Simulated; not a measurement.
# FGaH5N: vertical and adiabatic energies of changing the electron count from a Python script

The task is vertical and adiabatic energies of changing the electron count, for FGaH5N. SMILES: [NH3+][GaH2-][F].

Computed with an electronic-structure code, driven from Python. Level of theory: PBE0/def2-SVP.

### Step 1. The system

Bond lengths: N1–Ga2 1.911 Å, Ga2–F3 1.791 Å, N1–H4 1.044 Å, N1–H5 1.044 Å, N1–H6 1.044 Å, Ga2–H7 1.610 Å, Ga2–H8 1.610 Å. Angles: N1–Ga2–F3 109.4°, N1–Ga2–H7 109.4°, N1–Ga2–H8 109.4°, F3–Ga2–H7 109.5°, F3–Ga2–H8 109.5°, H7–Ga2–H8 109.5°, Ga2–N1–H4 109.8°, Ga2–N1–H5 109.9°, Ga2–N1–H6 109.9°, H4–N1–H5 109.1°, H4–N1–H6 109.1°, H5–N1–H6 109.1°.

No structure file is read: the coordinates are typed or built in the script.

### Step 2. Script

Contents of adiabatic.py:

```python
import itertools

import dft as az
from ase.data import atomic_numbers, covalent_radii
import numpy as np

geometry_ang = [
    ("N", (1.0232, 0.0926, 0.086)),
    ("Ga", (-0.8713, -0.1143, -0.056)),
    ("F", (-1.571, 1.3303, -0.85)),
    ("H", (1.4379, -0.7469, 0.5486)),
    ("H", (1.4408, 0.1994, -0.8653)),
    ("H", (1.2461, 0.9403, 0.6539)),
    ("H", (-1.5034, -0.278, 1.4159)),
    ("H", (-1.2023, -1.4234, -0.9332)),
]
fgah5n = az.Crystal.molecule()
for symbol, xyz in geometry_ang:
    fgah5n = fgah5n.atom(symbol, xyz)

job = fgah5n.calculation().basis(gaussian="def2-SVP").functional("PBE0")
symbols = [site.symbol for site in fgah5n.cartesian_sites]
start = np.array([site.position_ang for site in fgah5n.cartesian_sites], dtype=float)
summary = job.relax(force_tolerance=0.01).run().report
end = np.array(summary["positions_ang"])

minimum = az.Crystal.molecule()
for symbol, place in zip(symbols, end):
    minimum = minimum.atom(symbol, place.tolist())
ion = (
    minimum.calculation()
    .basis(gaussian="def2-SVP")
    .functional("PBE0")
    .charge(1)
    .spin("collinear", total=1)
)
vertical = ion.run().report
settled = ion.relax(force_tolerance=0.01, max_steps=80).run().report
print(f"vertical ionisation energy   {vertical['free_energy_ev'] - summary['free_energy_ev']:.3f} eV")
print(f"adiabatic, no zero point     {settled['free_energy_ev'] - summary['free_energy_ev']:.3f} eV")
print(f"relaxation energy of the ion {vertical['free_energy_ev'] - settled['free_energy_ev']:.3f} eV")
ionised = np.array(settled["positions_ang"])
radius = [covalent_radii[atomic_numbers[s]] for s in symbols]
span = lambda where, i, j: np.linalg.norm(where[i] - where[j])
bonded = [(i, j) for i, j in itertools.combinations(range(len(symbols)), 2) if min(span(end, i, j), span(ionised, i, j)) < 1.2 * (radius[i] + radius[j])]
print("pair        before    after (A)")
for i, j in bonded:
    print(f"{symbols[i]}{i}-{symbols[j]}{j}".ljust(10), f"{span(end, i, j):8.4f} {span(ionised, i, j):8.4f}")
```

### Step 3. Running it

Command:

```bash
> python adiabatic.py
```

What it wrote:

```text
vertical ionisation energy   10.043 eV
adiabatic, no zero point     9.427 eV
relaxation energy of the ion 0.616 eV
pair        before    after (A)
N0-Ga1       2.1328   2.0185
N0-H3        1.0198   1.0261
N0-H4        1.0204   1.0280
N0-H5        1.0204   1.0280
Ga1-F2       1.7878   1.7240
Ga1-H6       1.5738   1.6501
Ga1-H7       1.5738   1.6501
```

It took 82 s on 1 thread of Arm Neoverse V1, shared host; peak memory 0.32 GiB.

### Step 4. The engine's runs

One row for each of the 3 runs:

```csv
run,kind of run,system,unpaired or total moment,energy (eV),<S²>,SCF cycles in all,CPU time (s)
1,relaxation,FGaH5N,not set,-56646.7451,0.00,72,27
2,single point,"FGaH5N, charge +1",1,-56636.7022,0.77,27,5.5
3,relaxation,"FGaH5N, charge +1",1,-56637.3185,0.76,91,49
```

Totals carry meaning only in balanced differences at one level of theory.

### Step 5. How the relaxation of run 1 went

Step by step:

```
step  energy from step 1 (eV)  largest force component (eV/Å)
   1                   0.0000                          3.7356
   2                  -0.4034                          1.4787
   3                  -0.5260                          0.4420
   4                  -0.5388                          0.1226
   5                  -0.5427                          0.0820
   6                  -0.5437                          0.0240
   7                  -0.5438                          0.0079
```

Step 1 is the start.

Before: Bond lengths: N1–Ga2 1.911 Å, Ga2–F3 1.791 Å, N1–H4 1.044 Å, N1–H5 1.044 Å, N1–H6 1.044 Å, Ga2–H7 1.610 Å, Ga2–H8 1.610 Å. Angles: N1–Ga2–F3 109.4°, N1–Ga2–H7 109.4°, N1–Ga2–H8 109.4°, F3–Ga2–H7 109.5°, F3–Ga2–H8 109.5°, H7–Ga2–H8 109.5°, Ga2–N1–H4 109.8°, Ga2–N1–H5 109.9°, Ga2–N1–H6 109.9°, H4–N1–H5 109.1°, H4–N1–H6 109.1°, H5–N1–H6 109.1°.

After: Bond lengths: N1–Ga2 2.133 Å, Ga2–F3 1.788 Å, N1–H4 1.020 Å, N1–H5 1.020 Å, N1–H6 1.020 Å, Ga2–H7 1.574 Å, Ga2–H8 1.574 Å. Angles: N1–Ga2–F3 90.7°, N1–Ga2–H7 102.1°, N1–Ga2–H8 102.1°, F3–Ga2–H7 113.4°, F3–Ga2–H8 113.4°, H7–Ga2–H8 126.4°, Ga2–N1–H4 116.4°, Ga2–N1–H5 108.3°, Ga2–N1–H6 108.3°, H4–N1–H5 108.2°, H4–N1–H6 108.2°, H5–N1–H6 107.1°.

### Step 6. The relaxation of run 3, step by step

Relaxation path:

| step | energy from step 1 (eV) | largest force component (eV/Å) |
| --- | --- | --- |
| 1 | 0.0000 | 2.0232 |
| 2 | -0.3087 | 1.6116 |
| 3 | -0.4878 | 1.1722 |
| 4 | -0.5975 | 0.3765 |
| 5 | -0.6122 | 0.1601 |
| 6 | -0.6161 | 0.0804 |
| 7 | -0.6162 | 0.0154 |
| 8 | -0.6163 | 0.0066 |

Step 1 is the start.

Before: Bond lengths: N1–Ga2 2.133 Å, Ga2–F3 1.788 Å, N1–H4 1.020 Å, N1–H5 1.020 Å, N1–H6 1.020 Å, Ga2–H7 1.574 Å, Ga2–H8 1.574 Å. Angles: N1–Ga2–F3 90.7°, N1–Ga2–H7 102.1°, N1–Ga2–H8 102.1°, F3–Ga2–H7 113.4°, F3–Ga2–H8 113.4°, H7–Ga2–H8 126.4°, Ga2–N1–H4 116.4°, Ga2–N1–H5 108.3°, Ga2–N1–H6 108.3°, H4–N1–H5 108.2°, H4–N1–H6 108.2°, H5–N1–H6 107.1°.

After: Bond lengths: N1–Ga2 2.018 Å, Ga2–F3 1.724 Å, N1–H4 1.026 Å, N1–H5 1.028 Å, N1–H6 1.028 Å, Ga2–H7 1.650 Å, Ga2–H8 1.650 Å. Angles: N1–Ga2–F3 100.6°, N1–Ga2–H7 114.6°, N1–Ga2–H8 114.6°, F3–Ga2–H7 126.4°, F3–Ga2–H8 126.4°, H7–Ga2–H8 74.0°, Ga2–N1–H4 115.9°, Ga2–N1–H5 110.4°, Ga2–N1–H6 110.4°, H4–N1–H5 107.0°, H4–N1–H6 107.0°, H5–N1–H6 105.5°.

### Step 7. What came out

```
                                  quantity      value
                vertical ionisation energy  10.043 eV
adiabatic ionisation energy, no zero point   9.427 eV
                             runs compared          3
```

What this shows: The ionisation energy is a difference of two total energies at the neutral geometry; letting the ion relax lowers it by 0.62 eV. In CPU time, run 3 cost about 8.9 times as much as run 2. Run 1: The relaxation took 6 moves; the largest shift is 0.260 Å, of atom 3 (F). Run 3: After 7 moves the largest shift is 0.540 Å. The energies are electronic: no zero-point or thermal terms, and the basis set is short of its limit. The product may relax into another structure. Each relaxation finds its nearest minimum, which needn't be the lowest.
